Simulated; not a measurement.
# ClGe2H5O: rigid scan of one bond length in Python

How does the energy of ClGe2H5O change as one bond is stretched? The task is a rigid scan of one bond length, for ClGe2H5O. SMILES: [OH][GeH]([Cl])[GeH3].

Computed with an electronic-structure code, driven from Python. Level of theory: CAM-B3LYP/def2-SVP.

### Step 1. The system

Bond lengths: O1–Ge2 1.728 Å, Ge2–Cl3 2.147 Å, Ge2–Ge4 2.335 Å, O1–H5 1.012 Å, Ge2–H6 1.558 Å, Ge4–H7 1.561 Å, Ge4–H8 1.527 Å, Ge4–H9 1.631 Å. Angles: O1–Ge2–Cl3 108.0°, O1–Ge2–Ge4 111.3°, O1–Ge2–H6 109.3°, Cl3–Ge2–Ge4 108.2°, Cl3–Ge2–H6 110.2°, Ge4–Ge2–H6 109.9°, Ge2–O1–H5 108.3°, Ge2–Ge4–H7 110.4°, Ge2–Ge4–H8 111.5°, Ge2–Ge4–H9 109.1°, H7–Ge4–H8 109.7°, H7–Ge4–H9 107.7°, H8–Ge4–H9 108.2°.

No structure file is read: the coordinates are typed or built in the script.

### Step 2. Script

scan_clge2h5o.py reads:

```python
"""Stretching a bond of ClGe2H5O, the rest held rigid."""

import dft as az
import matplotlib.pyplot as plt
import numpy as np

BASIS_SET = "def2-SVP"
FUNCTIONAL = "cam_b3lyp"

molecule = (
    az.Crystal.molecule()
    .atom("O", (-0.0608, 1.9353, -0.8747))
    .atom("Ge", (0.7274, 0.7256, 0.0754))
    .atom("Cl", (2.4449, 0.0397, -1.0151))
    .atom("Ge", (-0.6749, -1.1033, 0.4507))
    .atom("H", (-0.3831, 1.5059, -1.7325))
    .atom("H", (1.1661, 1.3444, 1.4362))
    .atom("H", (-1.1582, -1.7068, -0.905))
    .atom("H", (0.0212, -2.1828, 1.2772))
    .atom("H", (-1.9939, -0.6042, 1.2708))
)

symbols = [site.symbol for site in molecule.cartesian_sites]
start = np.array([site.position_ang for site in molecule.cartesian_sites])
axis = (start[6] - start[3]) / np.linalg.norm(start[6] - start[3])
moving = [6]
lengths, energies = [1.373, 1.436, 1.498, 1.561, 1.623, 1.686, 1.748, 1.842], []
for length in lengths:
    xyz = start.copy()
    xyz[moving] += (length - np.linalg.norm(start[6] - start[3])) * axis
    point = az.Crystal.molecule()
    for symbol, xyz in zip(symbols, xyz):
        point = point.atom(symbol, xyz.tolist())
    base = (
        point.calculation()
        .basis(gaussian=BASIS_SET)
        .functional(FUNCTIONAL)
    )
    data = base.run().report
    energies.append(data["free_energy_ev"])
    print(f"r = {length:6.3f} A  E = {energies[-1]:.5f} eV  <S^2> = {abs(data['mean_field']['state']['spin_squared']):.3f}")

# quartic fit about the minimum
fit = np.polynomial.Polynomial.fit(lengths, np.array(energies) - min(energies), 4).convert()
roots = [r.real for r in fit.deriv().roots() if abs(r.imag) < 1e-9 and fit.deriv(2)(r.real) > 0]
r_e = min(roots, key=lambda r: abs(r - lengths[int(np.argmin(energies))]))
print(f"minimum of the fit at {r_e:.4f} A, force constant {fit.deriv(2)(r_e):.2f} eV/A^2")
plt.figure(figsize=(4.5, 3))
plt.plot(lengths, np.array(energies) - min(energies), "o-")
plt.xlabel("bond length (A)")
plt.ylabel("E - E(min) (eV)")
plt.tight_layout()
plt.savefig("scan.png", dpi=100)
```

### Step 3. The calls as engine input

The engine receives this input (first run):

```yaml
crystal:
  periodic: [false, false, false]
  atoms:
    - { symbol: O, position_ang: [-0.0608, 1.9353, -0.8747] }
    - { symbol: Ge, position_ang: [0.7274, 0.7256, 0.0754] }
    - { symbol: Cl, position_ang: [2.4449, 0.0397, -1.0151] }
    - { symbol: Ge, position_ang: [-0.6749, -1.1033, 0.4507] }
    - { symbol: H, position_ang: [-0.3831, 1.5059, -1.7325] }
    - { symbol: H, position_ang: [1.1661, 1.3444, 1.4362] }
    - { symbol: H, position_ang: [-1.100081362377108, -1.6342268615654558, -0.7419719904296409] }
    - { symbol: H, position_ang: [0.0212, -2.1828, 1.2772] }
    - { symbol: H, position_ang: [-1.9939, -0.6042, 1.2708] }
basis:
  gaussian:
    orbitals: def2-SVP
hamiltonian:
  xc: cam_b3lyp
```

### Step 4. The run

The run is started by

```bash
python scan_clge2h5o.py
```

What it wrote:

```text
r =  1.373 A  E = -127675.22267 eV  <S^2> = 0.000
r =  1.436 A  E = -127675.41468 eV  <S^2> = 0.000
r =  1.498 A  E = -127675.50123 eV  <S^2> = 0.000
r =  1.561 A  E = -127675.50912 eV  <S^2> = 0.000
r =  1.623 A  E = -127675.45662 eV  <S^2> = 0.000
r =  1.686 A  E = -127675.35688 eV  <S^2> = 0.000
r =  1.748 A  E = -127675.22453 eV  <S^2> = 0.000
r =  1.842 A  E = -127674.97861 eV  <S^2> = 0.000
minimum of the fit at 1.5359 A, force constant 17.38 eV/A^2
```

Wall time 50 s (1 thread of Intel Xeon 6975P-C (Granite Rapids), shared host); peak memory 0.47 GiB.

### Step 5. What changed from run to run

The engine's inputs for some of the other runs:

Run 4, against run 1:

```diff
@@ -10 +10 @@
-    - { symbol: H, position_ang: [-1.100081362377108, -1.6342268615654558, -0.7419719904296409] }
+    - { symbol: H, position_ang: [-1.158299932025248, -1.7069247858002015, -0.9052803183253237] }
```

Run 7, against run 1:

```diff
@@ -10 +10 @@
-    - { symbol: H, position_ang: [-1.100081362377108, -1.6342268615654558, -0.7419719904296409] }
+    - { symbol: H, position_ang: [-1.216208828430579, -1.7792360189485918, -1.0677199849024126] }
```

Run 8, against run 1:

```diff
@@ -10 +10 @@
-    - { symbol: H, position_ang: [-1.100081362377108, -1.6342268615654558, -0.7419719904296409] }
+    - { symbol: H, position_ang: [-1.245318113254649, -1.8155849810659648, -1.149374148850254] }
```

Lines on the test bed's own set-up are left out of the output.

### Step 6. Run by run

From the records of these 8 runs:

```csv
run,distance (Å),energy from run 4 (eV),SCF cycles,CPU time (s)
1,1.37,0.2865,17,5.9
2,1.44,0.0944,17,6.8
3,1.50,0.0079,17,5.3
4,1.56,0.0000,17,5.9
5,1.62,0.0525,17,5.7
6,1.69,0.1522,17,7
7,1.75,0.2846,17,6.4
8,1.84,0.5305,17,5.4
```

### Step 7. What came out

| quantity | value |
| --- | --- |
| bond length at the fit's minimum | 1.5359 Å |
| runs compared | 8 |
| range of energy | 0.531 eV |
| lowest point, distance (Å) | 1.56 |

What this shows: The lowest point, at 1.56, lies inside the range. The ends stand 0.286 and 0.531 eV above it. The distance scanned is the script's pair 3, 6. Caveats:
- The rest of the molecule is held rigid at a force-field or estimated start geometry, and the basis set is modest; single-reference methods fail as a bond breaks.
- The orbitals are restricted, so S² is zero by construction.
